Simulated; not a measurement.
# CdSb2C (II-IV-V2 ordering on zincblende lattice): maximally localised Wannier functions, part 4 of 4

Aim: build maximally localised Wannier functions for CdSb2C (II-IV-V2 ordering on zincblende lattice) from several sets of trial orbitals, and check spreads and centres, and how well the models interpolate the bands. Plan: PBE, anion s p, 4×4×4; PBE, anion s p, 4×4×2; PBE, anion s p, 6×6×4; PBE, anion p, 4×4×4; PBE, all s p, disentangled, 4×4×4; PBE, metal d and anion p, 4×4×4; PBE, metal d, 4×4×4; r2SCAN, anion s p, 4×4×4; r2SCAN, metal d and anion p, 4×4×4; r2SCAN, all s p, disentangled, 4×4×4 (level, trial orbitals, Wannier mesh).

Plane waves, PAW; no spin-orbit coupling unless a run is so named.

### 11 r2SCAN, all s p, disentangled, 4×4×4

input.yaml

```yaml
crystal:
  lattice:
    - [3.8334338938, 0.0, 0.0]
    - [0.0, 3.8334338938, 0.0]
    - [0.0, 0.0, 6.6035399915]
  atoms:
    - { symbol: Cd, position: [0.0, 0.0, 0.0] }
    - { symbol: Sb, position: [0.0, 0.5, 0.311403771] }
    - { symbol: C, position: [0.5, 0.5, 0.5] }
    - { symbol: Sb, position: [0.5, 0.0, 0.688596229] }
kpoints:
  mp_grid: { grid: [6, 6, 4] }
  band_path:
    path:
      - [[0.0, 0.0, 0.0], [3.170652679688e-51, 0.5, -7.242302967183e-67], [0.5, 0.5, 2.891754729421e-33], [0.0, 0.0, 0.0], [4.51726102881e-50, 2.207480227262e-83, 0.5], [4.51726102881e-50, 0.5, 0.5], [0.5, 0.5, 0.5], [4.51726102881e-50, 2.207480227262e-83, 0.5]]
      - [[3.170652679688e-51, 0.5, -7.242302967183e-67], [4.51726102881e-50, 0.5, 0.5]]
      - [[0.5, 0.5, 2.891754729421e-33], [0.5, 0.5, 0.5]]
    npoints: 10
hamiltonian:
  xc: r2scan
scf:
  occupations: { method: fermi_dirac, width: 0.02 }
  n_extra_bands: 16
output:
  forces: false
  stress: false
  eigenvalues: true
  wannier:
    kmesh: [4, 4, 4]
    projections:
      - { species: C, l: s, shell: 2 }
      - { species: C, l: p, shell: 2 }
      - { species: Sb, l: s, shell: 5 }
      - { species: Sb, l: p, shell: 5 }
      - { species: Cd, l: s, shell: 5 }
      - { species: Cd, l: p, shell: 5 }
    minimise: true
    write_hr: true
    conv_tol: 1.0e-08
    max_iter: 3000
    disentanglement: { window: [-15.38, 26.62], frozen_window: [2.62, 12.12] }
```

Launch:

```
$ dft run input.yaml --threads 4 --pin off --max-ram 3686MiB --backend cpu --events-out ev --progress --plain --runs-dir out
```

The log of the run:

```text
Warning: RAYON_NUM_THREADS=4 ignored (pool sized by the plan → 4); use --threads N
Cd: the file doesn't list 5p, so it is added from the neutral free atom; the dataset's partial waves leave at most 1.3e-2 of an orbital's norm unspanned inside its sphere
scf.n_extra_bands = 16 over 27 filled bands (N_el = 54.0): the run solves 43 bands
Engine: dft, aarch64-unknown-linux-gnu
Pseudopotentials: kind: paw
Pseudopotential: Cd, paw, valence charge 20, recommended cutoff 500 eV (meta_gga), Cd.paw
Pseudopotential: Sb, paw, valence charge 15, recommended cutoff 500 eV (meta_gga), Sb.paw
Pseudopotential: C, paw, valence charge 4, recommended cutoff 500 eV (meta_gga), C.paw
Functional definition: r2SCAN
  parameter k0 = 0.174
  parameter k1 = 0.065
  parameter a1 = 4.9479
  exchange = r2scan_x(k0 = k0, k1 = k1, a1 = a1)
  correlation = r2scan_c
Crystal: 4 atoms, lattice volume = 97.040 Å³
Basis set: ecut = 500 eV, 2433 PW (Γ), exchange–correlation on 120×120×200 points (64 copies of the dense FFT grid, shifted against one another)
Bands: 43, of which v1, the nominal top of the filled ones, is band 27 counted from 1 (26 counted from 0)
Symmetry: 8 space group operations
Space group: P-4m2 (ITA 115), of the structure as read, at distance tolerance 4.6e-5 Å
k-points: 30 of 144 (time reversal used)
Non-local potential: Cd, projectors of the file, l = 0: 3, l = 1: 2, l = 2: 2, l = 3: 1
Non-local potential: Sb, projectors of the file, l = 0: 2, l = 1: 2, l = 2: 2, l = 3: 2
Non-local potential: C, projectors of the file, l = 0: 2, l = 1: 2, l = 2: 1
PAW form: soft (Blöchl's): semilocal exchange-correlation on the pseudo side does not see the compensation charge
PAW frozen core: Cd, regenerated for the run's functional (the file was generated under x = pbe(κ = 0.804, μ = 0.2195149727645171), c = pbe(β = 0.06672455060314922))
PAW frozen core: Sb, regenerated for the run's functional (the file was generated under x = pbe(κ = 0.804, μ = 0.2195149727645171), c = pbe(β = 0.06672455060314922))
PAW frozen core: C, regenerated for the run's functional (the file was generated under x = pbe(κ = 0.804, μ = 0.2195149727645171), c = pbe(β = 0.06672455060314922))
PAW one-centre angular grid: Cd, 590 points (default); XC on 160 Gauss nodes
PAW one-centre angular grid: Sb, 590 points (default); XC on 160 Gauss nodes
PAW one-centre angular grid: C, 302 points (default); XC on 239 of its mesh's 2573 points in the sphere
Initial density: superposition of atomic densities (neutral atoms: chi_scale 0, normalization atom), corrected by the library's trained network
Initial wavefunctions: pseudopotential atomic-orbital guess
Functional: x = r2scan, c = r2scan; τ floored in thin density (d = 2e-4 eV/Å³)
SCF iter   1: F=—  HF=-21514.813173 eV  |F-HF|=—  |Δ(HF+E_count)|=         —  Δρ=8.33e-3  dr2=8.89e-2  dr2_τ=2.98e-2  ethr=1.77e-3  ⟨swp⟩=7.1  Hψ=6261  notcnv=0  defer=156
preconditioner: auto → LDOS  [insulator: Δε(μ)=0.096 eV  Ē_g=14.994 eV  σ=0.020 eV  W_gap=0.78  n_scr=20 (ndim 8)  ℏωp=19.2 eV  f_vac=0.032  D(μ)=1.34/eV (n_scr^D=2)  ε∞_Penn≈2.6  β→1.0]
SCF iter   2: F=—  HF=-21514.824608 eV  |F-HF|=—  |Δ(HF+E_count)|=   1.14e-2  Δρ=2.82e-3  dr2=9.37e-3  dr2_τ=1.81e-3  ethr=1.65e-4  ⟨swp⟩=3.4  Hψ=2180  notcnv=0  defer=286
SCF iter   3: F=—  HF=-21514.823366 eV  |F-HF|=—  |Δ(HF+E_count)|=   1.24e-3  Δρ=1.85e-3  dr2=2.96e-3  dr2_τ=1.19e-4  ethr=1.74e-5  ⟨swp⟩=2.4  Hψ=2026  notcnv=0  defer=286
SCF iter   4: F=—  HF=-21514.822580 eV  |F-HF|=—  |Δ(HF+E_count)|=   7.86e-4  Δρ=4.45e-4  dr2=2.82e-4  dr2_τ=8.56e-6  ethr=5.48e-6  ⟨swp⟩=2.0  Hψ=1775  notcnv=0  defer=286
SCF iter   5: F=—  HF=-21514.822537 eV  |F-HF|=—  |Δ(HF+E_count)|=   4.28e-5  Δρ=1.40e-4  dr2=1.95e-5  dr2_τ=5.70e-7  ethr=5.22e-7  ⟨swp⟩=2.4  Hψ=1608  notcnv=0  defer=286
SCF iter   6: F=—  HF=-21514.822509 eV  |F-HF|=—  |Δ(HF+E_count)|=   2.78e-5  Δρ=2.89e-5  dr2=1.06e-6  dr2_τ=3.63e-8  ethr=3.60e-8  ⟨swp⟩=2.6  Hψ=1705  notcnv=0  defer=286
SCF iter   7: F=-21514.822510 eV  HF=-21514.822510 eV  |F-HF|=3.36e-8  |Δ(HF+E_count)|=   6.14e-7  Δρ=9.22e-6  dr2=8.35e-8  dr2_τ=3.12e-9  ethr=1.85e-10  ⟨swp⟩=11.4  Hψ=7150  notcnv=0
SCF 1 converged in 7 iterations: F = -21514.822510 eV  dr2 = 8.35e-8
NSCF: frozen V_eff on 93 k-points
NSCF: frozen V_eff on 21 k-points
WARN: eigensolver did not converge (k=20): 1 band(s) unlocked after 20 sweeps at ethr=3.37e-12 eV (storage-precision floor; scheduled 1.00e-12 eV) (lowest unlocked band 41, counted from 0; max residual 4.46e-6 eV among the unlocked bands, 4.46e-6 eV over every band; other slots of this pass that fall short are told together in one closing line; warning suppressed until the next SCF loop or pass starts)
the Wannier pass solved 21 of the 64 points of its mesh, and has the states at the others by symmetry: states obtained by the crystal's operations at points that were solved too leave a residual of 3.49e-13 eV (read by the count's bands and the next), within 8.33e-6 eV
NSCF: frozen V_eff on 21 k-points
the Wannier pass solved 21 of the 64 points of its mesh, and has the states at the others by symmetry: states obtained by the crystal's operations at points that were solved too leave a residual of 4.51e-13 eV (read by the count's bands and the next), within 8.33e-6 eV
SCF converged after 7 iterations
Free energy (F): -21514.822510 eV
Harris-Foulkes:  -21514.822510 eV  (|F-HF|=3.36e-8)
Internal energy: -21514.820363 eV  (E = F + TS)
E sigma→0 (E₀):  -21514.821437 eV
Entropy (-TS):   -0.002147 eV (-0.537 meV/atom)
Fermi energy:    10.159578 eV
--- Per-component energies (eV) ---
  E_band       = -867.111221
  E_kinetic    = 1000.211154
  E_local      = -7112.610250  (includes V_loc(G=0)·N_el)
  E_nonlocal   = 787.944226
  E_hartree    = 3259.073033
  E_xc         = -468.387165
  E_vxc        = -514.318753  (∫ρ·V_xc dr)
  E_paw        = -13410.306986  (= ΣΔE_a)
  E_vpaw       = -1581.202801  (= ΣTr[D̂ρ^β])
  E_aug_tail   = 0.000007  (compensation charges beyond the density's cutoff)
  E_vtau       = 34.725060  (kinetic-family band-sum trace: ∫τ·v_τ [+ j·A + Jᵃ·Aᵃ] dr)
  E_ewald      = -5571.166912
  E_core_change = 0.422530  (= ΣΔE_core)
  E_smearing   = -0.002147  (= −TS)
  E_closure    = -0.000000  (closes the sum)
  Σ components = -21514.822510   (vs F -21514.822510, Δ=0.00e0)
--- Band table (eV; the first three rows and the last of 30) ---
  k-point 0: bands = ["-96.1154", "-56.2657", "-56.2657", "-56.2275", "-20.3128", "-20.3068", "-20.2966", "-20.2966", "-20.2486", "-20.2376", "-20.2229", "-20.2229", "-20.2157", "-20.2157", "-4.6034", "-0.6312", "0.4331", "0.4331", "0.4365", "0.6064", "0.6539", "1.6591", "5.8364", "5.8364", "7.9041", "8.5844", "10.6217", "11.3105", "11.3105", "12.9003", "13.2178", "13.2178", "14.8149", "16.9156", "17.9503", "18.4132", "18.4132", "18.5352", "20.0862", "21.9532", "22.2183", "23.2345", "23.2345"]
  k-point 1: bands = ["-96.1154", "-56.2657", "-56.2657", "-56.2275", "-20.3125", "-20.3070", "-20.2967", "-20.2967", "-20.2486", "-20.2376", "-20.2228", "-20.2228", "-20.2161", "-20.2154", "-4.5680", "-0.8335", "0.2656", "0.4293", "0.4293", "0.5230", "0.6064", "2.5240", "5.8884", "5.8884", "6.7534", "9.2164", "10.4548", "10.8525", "10.8525", "13.5043", "13.9217", "13.9217", "15.0486", "16.2964", "17.3373", "18.1480", "18.1480", "18.8492", "21.0754", "21.9571", "22.2074", "22.5227", "22.5227"]
  k-point 2: bands = ["-96.1154", "-56.2657", "-56.2657", "-56.2275", "-20.3122", "-20.3073", "-20.2967", "-20.2967", "-20.2485", "-20.2377", "-20.2228", "-20.2228", "-20.2162", "-20.2153", "-4.5308", "-1.0359", "0.1626", "0.4256", "0.4256", "0.5125", "0.6064", "3.4247", "5.7422", "5.9427", "5.9427", "9.5166", "10.2912", "10.5228", "10.5228", "14.5802", "14.5802", "14.5858", "14.9061", "15.4327", "17.7708", "17.7708", "17.8084", "18.1923", "21.4570", "21.9610", "22.2391", "22.2391", "22.6931"]
  k-point 29: bands = ["-96.1153", "-56.2666", "-56.2666", "-56.2274", "-20.3276", "-20.2803", "-20.2800", "-20.2800", "-20.2542", "-20.2542", "-20.2409", "-20.2173", "-20.1971", "-20.1971", "-2.0616", "-0.5602", "-0.5602", "0.3885", "0.4842", "0.6545", "1.1474", "1.1474", "5.0138", "5.7999", "6.0862", "6.2023", "6.2023", "12.0882", "12.9659", "12.9659", "13.1603", "13.9392", "14.6633", "14.6633", "14.7667", "17.8898", "17.8898", "20.0490", "23.0886", "25.3717", "25.8054", "26.0364", "26.2811"]
Wannier search: line search 1 of at most 3000: gauge-dependent spread (as the search counts it) 11.3609352 Å², largest recent change 7.6e0 Å² and fall left 1.3e-1 Å² against conv_tol 1.0e-8 Å², 0 stops escaped
```

It took 28 s on 4 threads of Arm Neoverse V1, shared host; peak memory 0.69 GiB.

The eigensolver's warning concerns residuals under 0.0001 eV, too small to move the results.

The windows are typed on the program's own energy scale, on which the last band filled by count tops at 10.77 eV (the bands overlap, so it is not filled everywhere).

The head of wannier.spreads.toml:

```toml
omega_i_ang2 = 22.755368485829933
omega_d_ang2 = 0.03880537760692707
omega_od_ang2 = 4.483195936554146
omega_total_ang2 = 27.277369799991007
least_projectability = 0.0032830051519467515
b_vectors_match_mmn = true
n_iter = 37
converged = true
rejected_fitted_steps = 0
dis_converged = true
dis_n_iter = 945
dis_n_moved = 0
dis_level_miss = 0.015075356026170408
```

The functions (centres in Å, on-site energies from the highest level of the last filled band):

```csv
n,x,y,z,spread (Å²),on-site (eV),nearest atoms,distance (Å)
1,1.917,1.549,3.037,1.024,-4.266,C3,0.45
2,2.285,1.917,3.567,1.024,-4.266,C3,0.45
3,1.549,1.917,3.567,1.024,-4.266,C3,0.45
4,1.917,2.285,3.037,1.024,-4.266,C3,0.45
5,-0.568,1.917,1.552,1.914,-1.785,Sb2,0.76
6,1.917,0.568,5.051,1.914,-1.785,Sb4,0.76
7,0.000,1.293,2.403,1.922,-2.784,Sb2,0.71
8,0.568,1.917,1.552,1.914,-1.785,Sb2,0.76
9,0.000,2.540,2.403,1.922,-2.784,Sb2,0.71
10,2.540,0.000,4.201,1.922,-2.784,Sb4,0.71
11,1.293,0.000,4.201,1.922,-2.784,Sb4,0.71
12,1.917,-0.568,5.051,1.914,-1.785,Sb4,0.76
13,0.000,0.792,-0.174,1.959,-1.645,Cd1,0.81
14,0.792,0.000,0.174,1.959,-1.645,Cd1,0.81
15,-0.792,0.000,0.174,1.959,-1.645,Cd1,0.81
16,0.000,-0.792,-0.174,1.959,-1.645,Cd1,0.81
```

Along the path each interpolated band stays within 0.16, 0.42, 0.24, 0.24, 0.09, 0.07, 0.07, 0.18, 0.13, 0.13, 0.26, 0.34 and so on, 1.06 at most for the rest, eV of the nearest computed level, from the lowest band up; bands outside the frozen window needn't match, and between the mesh's points a coarse mesh lets the others stray too.

Misses of an eV or more mean that the model does not follow those bands.

The least projectability is 0.00: some state is hardly reached by the trial orbitals.

### 12 All runs side by side

```csv
run,functions,total spread (Å²),invariant part (Å²),mean spread (Å²),largest miss of a band (eV),time
"PBE, anion s p, 4×4×4",12,33.003,28.712,2.750,0.89,9.7 s
"PBE, anion s p, 4×4×2",12,29.155,24.932,2.430,0.87,8.9 s
"PBE, anion s p, 6×6×4",12,35.895,31.518,2.991,0.93,12 s
"PBE, anion p, 4×4×4",9,33.544,30.634,3.727,0.92,9.6 s
"PBE, all s p, disentangled, 4×4×4",16,27.337,22.826,1.709,1.10,18 s
"PBE, metal d and anion p, 4×4×4",14,30.486,27.671,2.178,1.97,9.8 s
"PBE, metal d, 4×4×4",5,7.855,7.643,1.571,0.31,7.2 s
"r2SCAN, anion s p, 4×4×4",12,32.801,28.531,2.733,0.93,18 s
"r2SCAN, metal d and anion p, 4×4×4",14,29.916,27.139,2.137,2.00,18 s
"r2SCAN, all s p, disentangled, 4×4×4",16,27.277,22.755,1.705,1.06,28 s
```

### 13 Results

The summary covers parts 1 to 4.

| quantity | value |
| --- | --- |
| total spread, PBE, anion s p, 4×4×4 | 33.00 Å² over 12 functions |
| total spread, PBE, anion s p, 4×4×2 | 29.16 Å² over 12 functions |
| total spread, PBE, anion s p, 6×6×4 | 35.89 Å² over 12 functions |
| total spread, PBE, anion p, 4×4×4 | 33.54 Å² over 9 functions |
| total spread, PBE, all s p, disentangled, 4×4×4 | 27.34 Å² over 16 functions |
| total spread, PBE, metal d and anion p, 4×4×4 | 30.49 Å² over 14 functions |
| total spread, PBE, metal d, 4×4×4 | 7.86 Å² over 5 functions |
| total spread, r2SCAN, anion s p, 4×4×4 | 32.80 Å² over 12 functions |
| total spread, r2SCAN, metal d and anion p, 4×4×4 | 29.92 Å² over 14 functions |
| total spread, r2SCAN, all s p, disentangled, 4×4×4 | 27.28 Å² over 16 functions |
| centres of the first set | 0.47 to 0.95 Å from the nearest atom |

In words: With PBE, anion s p, 4×4×4 the 12 functions move off the atoms, with a mean spread of 2.75 Å²; 87 % of the total is gauge invariant. The total spread goes from 29.16 Å² on 4×4×2 to 35.89 Å² on 6×6×4: finite differences in k understate it on coarse meshes, while the largest miss of a band goes from 0.87 to 0.93 eV. On one set and mesh the functional gives 33.00 (PBE), 32.80 (r2SCAN) Å². The disentangled models miss some band by up to 1.1 eV, which may lie outside their frozen windows.
